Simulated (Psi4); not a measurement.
**Li2H2S2 ((LiSH)2 ring): FNO-CCSD(T)/6-311G (density fitting, density fitting for correlation, occ tolerance 0.0001)**

Aim: the energy change on altering one bond length of Li2H2S2 ((LiSH)2 ring) at FNO-CCSD(T)/6-311G (density fitting, density fitting for correlation, occ tolerance 0.0001), from 2 runs. 

The calculation is run with Psi4 1.11.

1 further run of the same task is left out (set aside as unsound or not needed).

## Step 1: The structure to begin with

Li2H2S2 has 6 atoms, charge 0, and is taken as a singlet. The shape comes from GFN2-xTB, which is rough for such elements, and wasn't checked as a minimum.

Bond lengths: Li1–S2 2.329 Å, S2–Li3 2.329 Å, Li1–S4 2.329 Å, Li3–S4 2.328 Å, S2–H5 1.316 Å, S4–H6 1.316 Å. Angles: Li1–S2–Li3 74.6°, S2–Li1–S4 103.2°, S2–Li3–S4 103.2°, Li1–S4–Li3 74.6°, Li1–S2–H5 116.8°, Li3–S2–H5 116.7°, Li1–S4–H6 116.8°, Li3–S4–H6 116.8°.

## Step 2: The energy at FNO-CCSD(T)/6-311G (density fitting, density fitting for correlation, occ tolerance 0.0001)

File job.inp:

```
memory 1600 mb

molecule system {
  0 1
  Li     0.647970    -0.742730    -1.015240
  S      1.657250     0.241650     0.838350
  Li    -0.629030     0.575350     1.127910
  S     -1.581330    -0.932830    -0.368780
  H      2.388990     1.313420     0.617290
  H     -2.483840    -0.454860    -1.199530
  symmetry c1
}

set basis 6-311G
set scf_type df
set freeze_core true
set cc_type df
set occ_tolerance 0.0001

e_tot, wfn = energy('fno-ccsd(t)', return_wfn=True)
print_variables()
```

Run with:

```sh
$ psi4 -n 1 job.inp job.out
```

job.out:

```text
[...]
  Running in c1 symmetry.
[...]
  Nuclear repulsion =  101.033650445997665
[...]
  Multiplicity = 1
[...]
  Nalpha       = 20
  Nbeta        = 20
[...]
    Number of basis functions: 74
[...]
   @DF-RHF iter   1:  -811.11400750965572   -6.79719e-01   6.96216e-03 DIIS/ADIIS
[...]
   @DF-RHF iter  10:  -811.24826528029303   -1.25056e-12   2.63503e-09 DIIS
[...]
    Orbital Energies [Eh]
    ---------------------
    Doubly Occupied:
       1A    -91.900345     2A    -91.900342     3A     -8.906241
       4A     -8.906237     5A     -6.589949     6A     -6.589946
       7A     -6.586413     8A     -6.586410     9A     -6.586096
      10A     -6.586094    11A     -2.455004    12A     -2.454662
      13A     -0.912479    14A     -0.906721    15A     -0.522145
      16A     -0.492964    17A     -0.368713    18A     -0.361282
      19A     -0.360506    20A     -0.336942
[...]
  @DF-RHF Final Energy:  -811.24826528029303
   => Energetics <=
    Nuclear Repulsion Energy =            101.0336504459976652
    One-Electron Energy =               -1323.9448564945935232
    Two-Electron Energy =                 411.6629407683027466
    Total Energy =                       -811.2482652802931398
[...]
 Multipole Moments:
 ------------------------------------------------------------------------------------
     Multipole            Electronic (a.u.)      Nuclear  (a.u.)        Total (a.u.)
 ------------------------------------------------------------------------------------
 L = 1.  Multiply by 2.5417464519 to convert [e a0] to [Debye]
 Dipole X            :         -0.0381708           -0.1053364           -0.1435072
 Dipole Y            :          0.3624568            0.9494870            1.3119438
 Dipole Z            :         -0.2494518           -0.6430762           -0.8925280
 Magnitude           :                                                    1.5932348
[...]
      * MP2 total energy:                  -811.376441612330
[...]
      * CCSD total energy:                 -811.399055380833
[...]
      * CCSD(T) total energy                -811.402329183442
[...]
```

Run time: 4.5 s. Hardware: 1 thread of Intel Xeon Platinum 8488C (Sapphire Rapids), shared host; peak memory 0.24 GiB.

## Step 3: The distorted shape at the same level

File job.inp:

```
memory 1600 mb

molecule {
  Li
  S 1 r2
  Li 2 r3 1 a3
  S 3 r4 2 a4 1 d4
  H 2 r5 3 a5 4 d5
  H 4 r6 3 a6 2 d6

  r2 = 2.328829
  r3 = 2.328578
  a3 = 74.57578
  r4 = 2.328425
  a4 = 103.22674
  d4 = 16.05653
  r5 = 2.2379
  a5 = 116.74124
  d5 = 128.71916
  r6 = 1.316482
  a6 = 116.79753
  d6 = -128.7177
  units angstrom
  symmetry c1
}

set {
  basis 6-311G
  scf_type df
  freeze_core true
  cc_type df
  occ_tolerance 0.0001
}

e_tot, wfn = energy("fno-ccsd(t)", return_wfn=True)
```

Run with:

```sh
$ psi4 -i job.inp -o job.out -n 1
```

job.out:

```text
[...]
  Running in c1 symmetry.
[...]
  Nuclear repulsion =   97.920774460910252
[...]
  Multiplicity = 1
[...]
  Nalpha       = 20
  Nbeta        = 20
[...]
    Number of basis functions: 74
[...]
   @DF-RHF iter   1:  -810.89661356967088   -8.10804e-01   7.74411e-03 ADIIS/DIIS
[...]
   @DF-RHF iter  12:  -811.13162595713425   -1.10276e-11   6.63631e-09 DIIS
[...]
    Orbital Energies [Eh]
    ---------------------
    Doubly Occupied:
       1A    -91.944434     2A    -91.906088     3A     -8.942562
       4A     -8.911981     5A     -6.624280     6A     -6.622470
       7A     -6.622171     8A     -6.595735     9A     -6.592170
      10A     -6.591854    11A     -2.464295    12A     -2.463949
      13A     -0.915461    14A     -0.859037    15A     -0.515440
      16A     -0.391059    17A     -0.371845    18A     -0.367530
      19A     -0.366486    20A     -0.344442
[...]
  @DF-RHF Final Energy:  -811.13162595713425
   => Energetics <=
    Nuclear Repulsion Energy =             97.9207744609102519
    One-Electron Energy =               -1317.2782275565064083
    Two-Electron Energy =                 408.2258271384619093
    Total Energy =                       -811.1316259571342471
[...]
 Multipole Moments:
 ------------------------------------------------------------------------------------
     Multipole            Electronic (a.u.)      Nuclear  (a.u.)        Total (a.u.)
 ------------------------------------------------------------------------------------
 L = 1.  Multiply by 2.5417464519 to convert [e a0] to [Debye]
 Dipole X            :          0.6530658           -1.8461895           -1.1931237
 Dipole Y            :         -0.5175544            0.1732101           -0.3443443
 Dipole Z            :         -0.6867718            0.2337232           -0.4530486
 Magnitude           :                                                    1.3218813
[...]
      * MP2 total energy:                  -811.280443593302
[...]
      * CCSD total energy:                 -811.318131563838
[...]
      * CCSD(T) total energy                -811.323358984382
[...]
```

Wall time 4.8 s (1 thread of Intel Xeon Platinum 8488C (Sapphire Rapids), shared host); peak memory 0.24 GiB.

## Step 4: Summary of results

At FNO-CCSD(T)/6-311G (density fitting, density fitting for correlation, occ tolerance 0.0001), 12 core orbitals frozen:

| quantity | value |
| --- | --- |
| first shape: total energy | -811.40233 Eh |
| first shape: HOMO energy (Hartree–Fock orbitals) | -9.17 eV |
| first shape: LUMO energy (Hartree–Fock orbitals) | 0.36 eV |
| first shape: HOMO–LUMO gap (Hartree–Fock orbitals) | 9.52 eV |
| first shape: correlation energy (12 core orbitals frozen) | -154.1 mEh |
| first shape: (T) correction | -3.27 mEh |
| first shape: T1 diagnostic | 0.012 |
| distorted shape: total energy | -811.32336 Eh |
| distorted shape: HOMO energy (Hartree–Fock orbitals) | -9.37 eV |
| distorted shape: LUMO energy (Hartree–Fock orbitals) | -0.24 eV |
| distorted shape: HOMO–LUMO gap (Hartree–Fock orbitals) | 9.13 eV |
| distorted shape: correlation energy (12 core orbitals frozen) | -191.7 mEh |
| distorted shape: (T) correction | -5.23 mEh |
| distorted shape: T1 diagnostic | 0.018 |
| energy change with the S2–H5 bond stretched from 1.316 to 2.238 Å | 2.149 eV |

One bond (distorted shape) is far stretched, which a spin-restricted single reference describes badly; perturbation theory on it can break down and give far too much correlation. With the S2–H5 bond stretched from 1.316 to 2.238 Å the energy rises by 2.15 eV (50 kcal/mol). The first shape isn't relaxed at this level, so the change isn't measured from a minimum. A restricted reference can't describe the breaking bond well at this length. The triples (first shape) make up 2.1 % of the correlation energy. The triples (distorted shape) make up 2.7 % of the correlation energy.
